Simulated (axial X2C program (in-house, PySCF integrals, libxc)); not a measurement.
**BhLi⁺: EOM-EA-CCSD levels**

Aim: EOM-EA-CCSD levels of BhLi⁺, with spin–orbit coupling in the Hamiltonian from the start.

Program: an in-house X2C program for linear molecules on PySCF integrals. Level of theory: two-component X2C with atomic mean-field terms, Bh dyall-acv3z, Li dyall-acv3z. These are calculated values, not measurements.

### 1 Input

Contents of task.json:

```json
{"zs": [107, 3], "q": 1, "bas": ["dyall-acv3z", "dyall-acv3z"], "r0": 2.74, "eom": "ea", "thr": -1.0, "nmax": 92, "grid": [1, 0.96, 1.045, 0.92, 1.09, 1.15]}
```

Keys: zs atomic numbers; q charge; bas basis sets; r0 starting distance in Å; eom kind of EOM run; thr threshold in hartree for freezing inner shells (an s shell follows its p shell); nmax most natural virtual spinors; grid distances as factors.

On the command line:

```bash
$ python soeom.py task.json out
```

Nuclei are Gaussian, cores are contracted, and the Gaunt term is on.

### 2 EOM-EA-CCSD at 2.791 Å

Reference: the closed shell BhLi²⁺; 6 electrons correlated, 92 virtual spinors; roots sought by Ω: 1/2: 5, 3/2: 4, 5/2: 2, 7/2: 1.

Output:

```text
two-component X2C + atomic mean field  HF
basis functions 281  fitting functions 1196  grid points 5088
iter        total energy     max residual
   1     -41705.003205457     1.92e+00
   2     -41705.047570944     1.95e-02
   3     -41705.048115642     3.02e-03
   4     -41705.048206604     1.89e-03
   5     -41705.048242984     1.41e-04
   6     -41705.048249652     8.72e-05
   7     -41705.048251165     6.40e-05
   8     -41705.048251768     4.98e-05
   9     -41705.048252125     4.12e-05
  10     -41705.048252266     2.64e-05
  11     -41705.048252361     9.95e-06
  12     -41705.048252374     2.66e-06
  13     -41705.048252375     5.52e-07
converged
one-electron -56244.41011137  Coulomb 15175.19954679  exact exchange -643.94827832  xc functional 0.00000000  nuclear repulsion 60.86201530  atomic mean-field constant -52.75142477
correlated 6  virtual 354  natural virtual 92  E(MP2) -0.121288194  MP2 remainder -0.008516544
iter   CCSD correlation   residual
   1     -0.125835339   1.32e-01
   2     -0.135008842   7.75e-02
   3     -0.136815699   3.46e-02
   4     -0.137739181   1.88e-02
   5     -0.137980761   1.05e-02
   6     -0.138210635   6.66e-03
   7     -0.138289961   2.63e-03
   8     -0.138288534   8.99e-04
   9     -0.138289350   4.44e-04
  10     -0.138289859   2.38e-04
  11     -0.138292645   1.27e-04
  12     -0.138293153   6.14e-05
  13     -0.138293428   3.37e-05
  14     -0.138293477   1.84e-05
  15     -0.138293707   1.14e-05
  16     -0.138293924   7.72e-06
  17     -0.138294033   4.87e-06
  18     -0.138294083   2.91e-06
  19     -0.138294096   1.66e-06
(T) -0.007145756  T1 0.0200  D1 0.0308  max T2 0.096
EOM-EA-CCSD roots
2*Omega      energy/Eh   energy/eV  one-particle weight
    1      -0.45493576    -12.3794      0.906
    1      -0.41464955    -11.2832      0.948
    1      -0.34746690     -9.4551      0.779
    1      -0.34646973     -9.4279      0.043
    1      -0.33231990     -9.0429      0.006
    3      -0.44904866    -12.2192      0.896
    3      -0.34429315     -9.3687      0.055
    3      -0.33249914     -9.0478      0.527
    3      -0.31480271     -8.5662      0.014
    5      -0.44320748    -12.0603      0.884
    5      -0.33788080     -9.1942      0.026
    7      -0.30769118     -8.3727      0.000
```

T1 in the output is the amplitude norm over the root of the electron number; divide by √2 for the Lee–Taylor value.

```
  Ω  binding energy (eV)  above lowest (cm⁻¹)                           spinor  weight
1/2               12.379                    0             49% Bh dσ, 40% Bh dπ    0.91
3/2               12.219                 1290             73% Bh dπ, 21% Bh dδ    0.90
5/2               12.060                 2570                       100% Bh dδ    0.88
1/2               11.283                 8840             42% Bh pπ, 34% Bh pσ    0.95
1/2                9.455                23590  34% Bh pπ, 30% Bh pσ, 17% Li sσ    0.78
```

Wall time 16 s (1 thread of Arm Neoverse N1, shared host); peak memory 0.6 GiB.

### 3 EOM-EA-CCSD at 2.679 Å

| Ω | binding energy (eV) | above lowest (cm⁻¹) | spinor | weight |
| --- | --- | --- | --- | --- |
| 1/2 | 12.536 | 0 | 49% Bh dσ, 40% Bh dπ | 0.91 |
| 3/2 | 12.386 | 1210 | 73% Bh dπ, 22% Bh dδ | 0.90 |
| 5/2 | 12.211 | 2620 | 99% Bh dδ | 0.88 |
| 1/2 | 11.397 | 9190 | 43% Bh pπ, 34% Bh pσ | 0.95 |
| 1/2 | 9.520 | 24320 | 33% Bh pσ, 32% Bh pπ, 17% Li sσ | 0.76 |

Run time: 18 s. Hardware: 1 thread of Arm Neoverse N1, shared host; peak memory 0.66 GiB.

### 4 EOM-EA-CCSD at 2.917 Å

```csv
Ω,binding energy (eV),above lowest (cm⁻¹),spinor,weight
1/2,12.206,0,"49% Bh dσ, 40% Bh dπ",0.91
3/2,12.038,1360,"74% Bh dπ, 21% Bh dδ",0.89
5/2,11.893,2520,100% Bh dδ,0.88
1/2,11.153,8490,"42% Bh pπ, 35% Bh pσ",0.95
1/2,9.382,22780,"36% Bh pπ, 28% Bh pσ, 18% Li sσ",0.81
```

Wall time 19 s (1 thread of Arm Neoverse N1, shared host); peak memory 0.68 GiB.

### 5 EOM-EA-CCSD at 2.568 Å

| Ω | binding energy (eV) | above lowest (cm⁻¹) | spinor | weight |
| --- | --- | --- | --- | --- |
| 1/2 | 12.696 | 0 | 50% Bh dσ, 40% Bh dπ | 0.91 |
| 3/2 | 12.560 | 1100 | 72% Bh dπ, 22% Bh dδ | 0.90 |
| 5/2 | 12.366 | 2660 | 99% Bh dδ | 0.88 |
| 1/2 | 11.508 | 9580 | 44% Bh pπ, 33% Bh pσ, 7% Li pπ | 0.95 |
| 1/2 | 9.583 | 25110 | 35% Bh pσ, 29% Bh pπ, 16% Li sσ | 0.73 |

It took 18 s on 1 thread of Arm Neoverse N1, shared host; peak memory 0.69 GiB.

### 6 EOM-EA-CCSD at 3.042 Å

| Ω | binding energy (eV) | above lowest (cm⁻¹) | spinor | weight |
| --- | --- | --- | --- | --- |
| 1/2 | 12.035 | 0 | 49% Bh dσ, 39% Bh dπ | 0.91 |
| 3/2 | 11.862 | 1400 | 75% Bh dπ, 21% Bh dδ | 0.89 |
| 5/2 | 11.730 | 2460 | 100% Bh dδ | 0.88 |
| 1/2 | 11.022 | 8180 | 41% Bh pπ, 36% Bh pσ, 6% Li sσ | 0.95 |
| 1/2 | 9.307 | 22010 | 38% Bh pπ, 25% Bh pσ, 19% Li sσ | 0.83 |

Run time: 18 s. Hardware: 1 thread of Arm Neoverse N1, shared host; peak memory 0.69 GiB.

### 7 EOM-EA-CCSD at 3.210 Å

```
  Ω  binding energy (eV)  above lowest (cm⁻¹)                           spinor  weight
1/2               11.812                    0             49% Bh dσ, 39% Bh dπ    0.91
3/2               11.636                 1420             76% Bh dπ, 21% Bh dδ    0.89
5/2               11.518                 2370                       100% Bh dδ    0.88
1/2               10.846                 7790   40% Bh pπ, 36% Bh pσ, 7% Li sσ    0.95
1/2                9.207                21010  41% Bh pπ, 22% Bh pσ, 21% Li sσ    0.85
```

Run time: 18 s. Hardware: 1 thread of Arm Neoverse N1, shared host; peak memory 0.69 GiB.

### 8 Curves of the states

Energies in eV from the lowest point of the lowest state; states are followed by energy order within each Ω.

```csv
R (Å),(1)Ω=1/2,(1)Ω=3/2,(1)Ω=5/2,(2)Ω=1/2
2.568,0.0979,0.2338,0.4275,1.2851
2.679,0.0292,0.1789,0.3538,1.1682
2.791,0.0000,0.1602,0.3191,1.0962
2.917,0.0001,0.1686,0.3128,1.0530
3.042,0.0236,0.1972,0.3291,1.0372
3.210,0.0770,0.2530,0.3714,1.0430
```

Constants where the minimum is well bracketed (masses 270.000 and 7.016 u):

```csv
state,Te (cm⁻¹),Re (Å),ωe (cm⁻¹)
(1)Ω=1/2,0,2.851,269.5
(1)Ω=3/2,1320,2.813,270.9
(1)Ω=5/2,2540,2.882,253.4
```

### 9 Summary of results

```
               quantity                            value
 lowest root at 2.791 Å               Ω = 1/2, 12.379 eV
              next root  Ω = 3/2, about 1290 cm⁻¹ higher
    T1 of the reference                            0.014
lowest state, Re and ωe              2.851 Å, 269.5 cm⁻¹
```

In words: The added electron is bound by 12.38 eV in a spinor of 49% Bh dσ, 40% Bh dπ. Errors of 0.1 to 0.3 eV are usual at this size, and roots led by higher excitations are left out, so the list is incomplete, and low states of that kind can be missing.
